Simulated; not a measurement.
# H on a two-dimensional sheet of PtS₂ of the 1H type: an adsorbate along a line and in height, part 2 of 2

How does the energy of H on a two-dimensional sheet of PtS₂ of the 1H type (3 atoms of substrate and one adsorbate in a 1 × 1 cell) change over two coordinates at once? A grid of runs gives the map.

DFT PBE+D3(BJ), scalar-relativistic, plane waves, PAW.

## (7) The run at (0.57 Å, 2.41 Å)

Input file input.yaml:

```yaml
crystal:
  lattice:
    - [3.4284633561, 0.0, 0.0]
    - [-1.714231678, 2.9691363623, 0.0]
    - [0.0, 0.0, 19.8345035044]
  atoms:
    - { symbol: Pt, position: [0.0, 0.0, 0.2731226295] }
    - { symbol: S, position: [0.3333333333, 0.6666666667, 0.3445764853] }
    - { symbol: S, position: [0.3333333333, 0.6666666667, 0.2016687738] }
    - { symbol: H, position: [0.5, 0.6666666667, 0.4660819215], spin: 1.0 }
basis:
  ecutwfc: 420
kpoints:
  mp_grid: { grid: [9, 9, 1] }
hamiltonian:
  xc: pbe
  pseudopotentials: { kind: paw, paw: { folder: soft_1 } }
  dispersion: d3bj
scf:
  occupations: { method: gaussian, width: 0.1 }
output:
  forces: true
  eigenvalues: true
  populations: true
magnetization:
  spin_polarized: true
efield:
  axis: 3
  dipole_correction: true
  ramp_width: 0.04
```

The run is started by

```console
$ dft run input.yaml --threads 1 --pin off --max-ram 3072MiB --backend cpu --events-out ev --progress --plain --runs-dir out
```

The program printed, cut to the lines that bear on the results:

```text
[...]
SCF converged after 13 iterations
Magnetization: 0.6270 μB (15.8135 up, 15.1865 down)
Absolute magnetization: 1.1112 μB (∫|ρ↑−ρ↓|, with the PAW one-centre terms)
Spin contamination: 0.2698 ħ² per cell (⟨S²⟩ above its minimum at these occupations)
Per-site moments (μB) at R_I (Å): [(-0.036211832388284584, 1.004225540192563), (-0.11432168679513509, 1.0042255406688678), (0.020220098824633444, 1.004225540192563), (0.6633655929904034, 1.021685977969033)]
Free energy (F): -14342.738597 eV
[...]
E sigma→0 (E₀):  -14342.734643 eV
Entropy (-TS):   -0.007907 eV (-1.977 meV/atom)
Fermi energy:    -0.696710 eV
Dipole field:    D = -0.006209 V/Å  (p = -0.006928 e·Å, saw-weighted, corrected)
Work function:   Φ+ = 5.3901 eV   Φ− = 5.2669 eV
Levels:          The Fermi level and band energies are counted from a zero that moves with the ramp; work functions are not
[...]
--- Forces (eV/Å), atoms counted from 1 ---
  atom   1  Pt    -0.11220367     0.00554210     0.30704612
  atom   2  S      0.10491443     0.00236342     0.19252845
  atom   3  S      0.04768261    -0.00428691    -0.10557687
  atom   4  H     -0.04039212    -0.00361837    -0.39399491
[...]
--- Band table (eV; the first three rows and the last of 82) ---
  k-point 0 ↑: bands = ["-99.9148", "-54.3316", "-53.9316", "-53.9292", "-15.9251", "-14.0178", "-7.5345", "-6.0672", "-6.0661", "-5.3303", "-5.3292", "-4.2361", "-2.9883", "-1.6854", "-0.3116", "-0.3064", "0.0570", "0.0626", "2.6834", "4.1579"]
[...]
--- Löwdin populations: 4 sites ---
  site symbol       q [e]    m [muB]
     0     Pt     17.3741    -0.0383
     1      S      6.1478    -0.2083
     2      S      6.1972     0.0441
     3      H      1.0201     0.8265
  spilling = 0.008415 (of n_electrons = 31.000000)
```

It took 44 s on 1 thread of Arm Neoverse V2, shared host; peak memory 0.54 GiB.

This gives work function 5.39 eV (top face), 5.27 eV (bottom face); dipole along +c -0.007 e·Å per cell.

## (8) Grid point (0.57 Å, 1.06 Å)

Changes to input.yaml since step 7:

```diff
@@ -9,3 +9,3 @@
     - { symbol: S, position: [0.3333333333, 0.6666666667, 0.2016687738] }
-    - { symbol: H, position: [0.5, 0.6666666667, 0.4660819215], spin: 1.0 }
+    - { symbol: H, position: [0.5, 0.6666666667, 0.3980187103], spin: 1.0 }
 basis:
```

The run is started by

```console
$ dft run input.yaml --threads 1 --pin off --max-ram 3072MiB --backend cpu --events-out ev --progress --plain --runs-dir out
```

The program printed, cut to the lines that bear on the results:

```text
[...]
WARN: the starting moments were not kept: the SCF closed with an absolute magnetisation of 1.8e-5 μB, where they sum to 1 μB in size (1 site). That is at most 0.1 of that sum. Measured as dr2_m measures the in/out step, that magnetisation stands 4.6e-11 eV from none, at or under the [...]
SCF converged after 18 iterations
Magnetization: 0.0000 μB (15.5000 up, 15.5000 down)
Absolute magnetization: 0.0000 μB (∫|ρ↑−ρ↓|, with the PAW one-centre terms)
Spin contamination: 0.0000 ħ² per cell (⟨S²⟩ above its minimum at these occupations)
Per-site moments (μB) at R_I (Å): [(-4.800728074081422e-7, 1.004225540192563), (8.998234025446167e-7, 0.49673462131895774), (-4.008546658402721e-6, 1.004225540192563), (-2.2727889751146783e-7, 0.49673462131895774)]
Free energy (F): -14343.797922 eV
[...]
E sigma→0 (E₀):  -14343.791200 eV
Entropy (-TS):   -0.013446 eV (-3.361 meV/atom)
Fermi energy:    0.057351 eV
Dipole field:    D = 0.100146 V/Å  (p = 0.111743 e·Å, saw-weighted, corrected)
Work function:   Φ+ = 3.3895 eV   Φ− = 5.3760 eV
Levels:          The Fermi level and band energies are counted from a zero that moves with the ramp; work functions are not
[...]
--- Forces (eV/Å), atoms counted from 1 ---
  atom   1  Pt    -1.17468849     0.14601126    -1.14175650
  atom   2  S     -2.05626423    -0.14250530    -4.00497916
  atom   3  S      0.38788638     0.08971799    -0.16053974
  atom   4  H      2.84306602    -0.09322510     5.30727681
[...]
--- Band table (eV; the first three rows and the last of 82) ---
  k-point 0 ↑: bands = ["-98.9957", "-53.3877", "-53.1077", "-53.0205", "-16.0495", "-14.0172", "-8.6105", "-5.4394", "-5.3408", "-4.7601", "-4.5506", "-4.2800", "-2.1178", "-0.3230", "0.0836", "0.6499", "0.6977", "2.3556", "3.4085", "4.1749"]
[...]
--- Löwdin populations: 4 sites ---
  site symbol       q [e]    m [muB]
     0     Pt     17.4521    -0.0000
     1      S      6.1683     0.0000
     2      S      6.1569    -0.0000
     3      H      0.8844    -0.0000
  spilling = 0.010911 (of n_electrons = 31.000000)
```

It took 60 s on 1 thread of Arm Neoverse V2, shared host; peak memory 0.54 GiB.

This gives work function 3.39 eV (top face), 5.38 eV (bottom face); dipole along +c 0.112 e·Å per cell.

## (9) Grid point (0.57 Å, 1.91 Å)

Changes to input.yaml since step 8:

```diff
@@ -9,3 +9,3 @@
     - { symbol: S, position: [0.3333333333, 0.6666666667, 0.2016687738] }
-    - { symbol: H, position: [0.5, 0.6666666667, 0.3980187103], spin: 1.0 }
+    - { symbol: H, position: [0.5, 0.6666666667, 0.4408733247], spin: 1.0 }
 basis:
```

The run is started by

```console
$ dft run input.yaml --threads 1 --pin off --max-ram 3072MiB --backend cpu --events-out ev --progress --plain --runs-dir out
```

The program printed, cut to the lines that bear on the results:

```text
[...]
SCF converged after 20 iterations
Magnetization: 0.5498 μB (15.7749 up, 15.2251 down)
Absolute magnetization: 0.6772 μB (∫|ρ↑−ρ↓|, with the PAW one-centre terms)
Spin contamination: 0.0334 ħ² per cell (⟨S²⟩ above its minimum at these occupations)
Per-site moments (μB) at R_I (Å): [(0.14192416272642172, 1.004225540192563), (-0.01722410448367771, 0.822377490291714), (0.10568302335921344, 1.004225540192563), (0.19228863368182447, 0.822377490291714)]
Free energy (F): -14343.221371 eV
[...]
E sigma→0 (E₀):  -14343.212535 eV
Entropy (-TS):   -0.017672 eV (-4.418 meV/atom)
Fermi energy:    -0.686958 eV
Dipole field:    D = 0.008221 V/Å  (p = 0.009173 e·Å, saw-weighted, corrected)
Work function:   Φ+ = 5.2229 eV   Φ− = 5.3858 eV
Levels:          The Fermi level and band energies are counted from a zero that moves with the ramp; work functions are not
[...]
--- Forces (eV/Å), atoms counted from 1 ---
  atom   1  Pt    -0.56625149     0.04410526    -0.12554182
  atom   2  S      0.79529282    -0.01246264     1.97691239
  atom   3  S      0.18704478     0.00181709    -0.08444087
  atom   4  H     -0.41609443    -0.03345934    -1.76692874
[...]
--- Band table (eV; the first three rows and the last of 82) ---
  k-point 0 ↑: bands = ["-99.8028", "-54.1805", "-53.8942", "-53.8510", "-15.9732", "-14.1019", "-7.7596", "-6.0602", "-6.0546", "-5.2933", "-5.2713", "-4.4263", "-2.8699", "-0.5793", "-0.3529", "-0.1813", "0.0324", "0.1025", "2.7585", "4.2520"]
[...]
--- Löwdin populations: 4 sites ---
  site symbol       q [e]    m [muB]
     0     Pt     17.4045     0.1406
     1      S      6.1081    -0.0636
     2      S      6.1937     0.1845
     3      H      1.0276     0.2784
  spilling = 0.008585 (of n_electrons = 31.000000)
```

Wall time 57 s (1 thread of Arm Neoverse V2, shared host); peak memory 0.54 GiB.

This gives work function 5.22 eV (top face), 5.39 eV (bottom face); dipole along +c 0.009 e·Å per cell.

## (10) The run at (0.57 Å, 3.11 Å)

Changes to input.yaml since step 9:

```diff
@@ -9,3 +9,3 @@
     - { symbol: S, position: [0.3333333333, 0.6666666667, 0.2016687738] }
-    - { symbol: H, position: [0.5, 0.6666666667, 0.4408733247], spin: 1.0 }
+    - { symbol: H, position: [0.5, 0.6666666667, 0.5013739569], spin: 1.0 }
 basis:
```

The run is started by

```console
$ dft run input.yaml --threads 1 --pin off --max-ram 3072MiB --backend cpu --events-out ev --progress --plain --runs-dir out
```

The program printed, cut to the lines that bear on the results:

```text
Warning: RAYON_NUM_THREADS=1 ignored (pool sized by the plan → 1); use --threads N
[...]
Pseudopotentials: kind: paw
Pseudopotential: Pt, paw, valence charge 18, recommended cutoff 420 eV (normal), <dir>
Pseudopotential: S, paw, valence charge 6, recommended cutoff 420 eV (normal), <dir>
Pseudopotential: H, paw, valence charge 1, recommended cutoff 420 eV (normal), <dir>
Functional definition: PBE
[...]
Crystal: 4 atoms, lattice volume = 201.907 Å³
Basis set: ecut = 420 eV, 3931 PW (Γ), exchange–correlation on 48×48×270 points (8 copies of the dense FFT grid, shifted against one another)
Bands: 20, of which v1, the nominal top of the filled ones, is band 16 counted from 1 (15 counted from 0)
Symmetry: 1 space group operations
k-points: 41 of 81 (time reversal used)
[...]
Starting moments: Σ|m| = 1 μB on 1 of 4 sites
[...]
Dipole field:    D = -0.000628 V/Å  (p = -0.000701 e·Å, saw-weighted, corrected)
Work function:   Φ+ = 5.2301 eV   Φ− = 5.2175 eV
Levels:          The Fermi level and band energies are counted from a zero that moves with the ramp; work functions are not
[...]
--- Forces (eV/Å), atoms counted from 1 ---
  atom   1  Pt    -0.00563669    -0.00005172     0.05738334
  atom   2  S      0.00161564     0.00029484    -0.00468734
  atom   3  S      0.00232169    -0.00030621    -0.00364259
  atom   4  H      0.00170683     0.00005336    -0.04903668
[...]
--- Band table (eV; the first three rows and the last of 82) ---
  k-point 0 ↑: bands = ["-99.8406", "-54.2630", "-53.8487", "-53.8484", "-15.8173", "-13.9073", "-7.3576", "-5.9686", "-5.9684", "-5.2416", "-5.2414", "-3.9158", "-3.0002", "-2.2373", "-0.2141", "-0.2137", "0.1570", "0.1576", "2.7226", "4.1359"]
[...]
--- Löwdin populations: 4 sites ---
  site symbol       q [e]    m [muB]
     0     Pt     17.3640    -0.0458
     1      S      6.1832    -0.0834
     2      S      6.1905    -0.0348
     3      H      1.0019     0.9778
  spilling = 0.008402 (of n_electrons = 31.000000)
```

Run time: 47 s. Hardware: 1 thread of Arm Neoverse V2, shared host; peak memory 0.54 GiB.

From the log: work function 5.23 eV.

## (11) All points together

25 points were computed, 12 more follow by symmetry, and 11 have no value (skipped by design, atoms too close, or no result). Energies in eV, from the lowest computed point:

```tsv
height of H4 above the plane of S2 (Å) ↓, position of H4 along the first surface vector, from above S2 (Å) →	0.00	0.57	1.14	1.71	2.29	2.86
3.11	1.51	1.51	1.51	1.51	1.51	1.51
2.41	1.39	1.41	1.43	1.44	1.43	1.41
1.91	0.80	0.92	1.16	1.26	1.16	0.92
1.51	0.00	0.14	0.62	0.96	0.62	0.14
1.06	1.90	0.35	0.04	0.57	0.04	0.35
0.61	–	–	0.19	0.38	0.19	–
0.15	–	–	1.33	0.40	1.33	–
−0.30	–	–	–	0.84	–	–
```

The dipole moment (e·Å) at each point:

| height of H4 above the plane of S2 (Å) ↓, position of H4 along the first surface vector, from above S2 (Å) → | 0.00 | 0.57 | 1.14 | 1.71 | 2.29 | 2.86 |
| --- | --- | --- | --- | --- | --- | --- |
| 3.11 | −0.001 | −0.001 | 0.000 | 0.000 | 0.000 | −0.001 |
| 2.41 | −0.007 | −0.007 | −0.005 | −0.003 | −0.005 | −0.007 |
| 1.91 | 0.025 | 0.009 | −0.006 | −0.008 | −0.006 | 0.009 |
| 1.51 | 0.103 | 0.074 | 0.014 | −0.006 | 0.014 | 0.074 |
| 1.06 | 0.139 | 0.112 | 0.050 | 0.010 | 0.050 | 0.112 |
| 0.61 | – | – | 0.060 | 0.034 | 0.060 | – |
| 0.15 | – | – | 0.039 | 0.026 | 0.039 | – |
| −0.30 | – | – | – | 0.021 | – | – |

## (12) Results

The summary covers parts 1 to 2.

| quantity | value |
| --- | --- |
| lowest point | (0.00 Å, 1.51 Å) [nearest 1 S at 1.51 Å] |
| highest computed point (blank points may lie higher) | (0.00 Å, 1.06 Å), 1.90 eV above the lowest |
| dipole moment (e·Å) | −0.008 at (1.71 Å, 1.91 Å) to 0.139 at (0.00 Å, 1.06 Å); 0.103 at the lowest point |
| time for all points | 17 min on 1 thread, shared host |

The lowest computed point is at (0.00 Å, 1.51 Å) [nearest 1 S at 1.51 Å]. The highest computed point, (0.00 Å, 1.06 Å) [nearest 1 S at 1.06 Å], lies 1.90 eV above the lowest. The host is rigid and the atom is kept to this plane, so wells and barriers of the map are not those of diffusion. Spin-orbit coupling is left out for Pt. Where forces pass 15 eV/Å atoms stand far too close, the PAW spheres overlap strongly and those numbers are rough.
